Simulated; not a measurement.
Runs of the program on MoI. It takes space group P4/mmm (No. 123, tetragonal). The conventional cell has a = 3.623 Å, b = 3.623 Å, c = 5.042 Å, α = 90.00°, β = 90.00°, γ = 90.00°. Mo (site symmetry 4/mmm) is surrounded by 4 I at 2.56 Å. I (site symmetry 4/mmm) has 4 Mo at 2.56 Å as nearest neighbours. The cell was built by a generator and needn't be a form met in nature.

```tsv
task	level	cell	k mesh	points for each segment of the path	gap on the mesh (eV)	pressure (GPa)	relaxed volume (Å³/atom)
relaxation of cell and atoms	PBEsol	relaxed	7 × 7 × 5	-	none	0.0	22.72
relaxation of cell and atoms	RPBE	relaxed	7 × 7 × 5	-	none	0.0	24.58
band structure	LDA	as given	5 × 5 × 4	14	none	(b)	-
relaxation of cell and atoms	PBE+D4	relaxed	7 × 7 × 5	-	none	0.0	(a)
relaxation of cell and atoms	PBE	relaxed	7 × 7 × 5	-	none	0.0	23.94
```

Alike in all rows: potentials or basis built-in PAW; no spin polarisation; cutoff (eV) 420; smearing fermi-dirac 0.05 eV.

Fill in the values left out.

(a) 22.97; (b) 5.8.

Caveats: an odd number of electrons without spin polarisation forces a metal; a magnetic or distorted state may lie lower; the volume moved by over 15 % (some runs); the plane-wave basis is chosen anew once the cell has moved, so the energies of steps on either side of that aren't comparable (some runs); this functional lacks dispersion, which binds the layers, so the pressure and a relaxed spacing across them are unreliable (some runs); the PAW data sets come from PBE, with cores solved anew for the run's functional, which leaves a small shift of forces and pressure (some runs); the potentials were made for another functional, which shifts forces and pressure (some runs).

A k mesh can miss the band edges, and the runs leave out spin-orbit coupling on I, Mo.

A gap of «none» marks a metal or a gap under the smearing width.

Not every run made on this cell is shown here.

Wall time of the runs with 2 atoms in the input: LDA band structure, 3.9 s; RPBE cell relaxation, 16 s; PBEsol cell relaxation, 17 s; PBE cell relaxation, 17 s; PBE+D4 cell relaxation, 18 s. They ran on 2 threads of Arm Neoverse V2. Launch command: `dft run input.yaml --threads 2 --pin off --max-ram 5632MiB --backend cpu --events-out ev --progress --plain --runs-dir out`. This isn't a like-for-like benchmark. The hosts were shared, and the program was a development build.
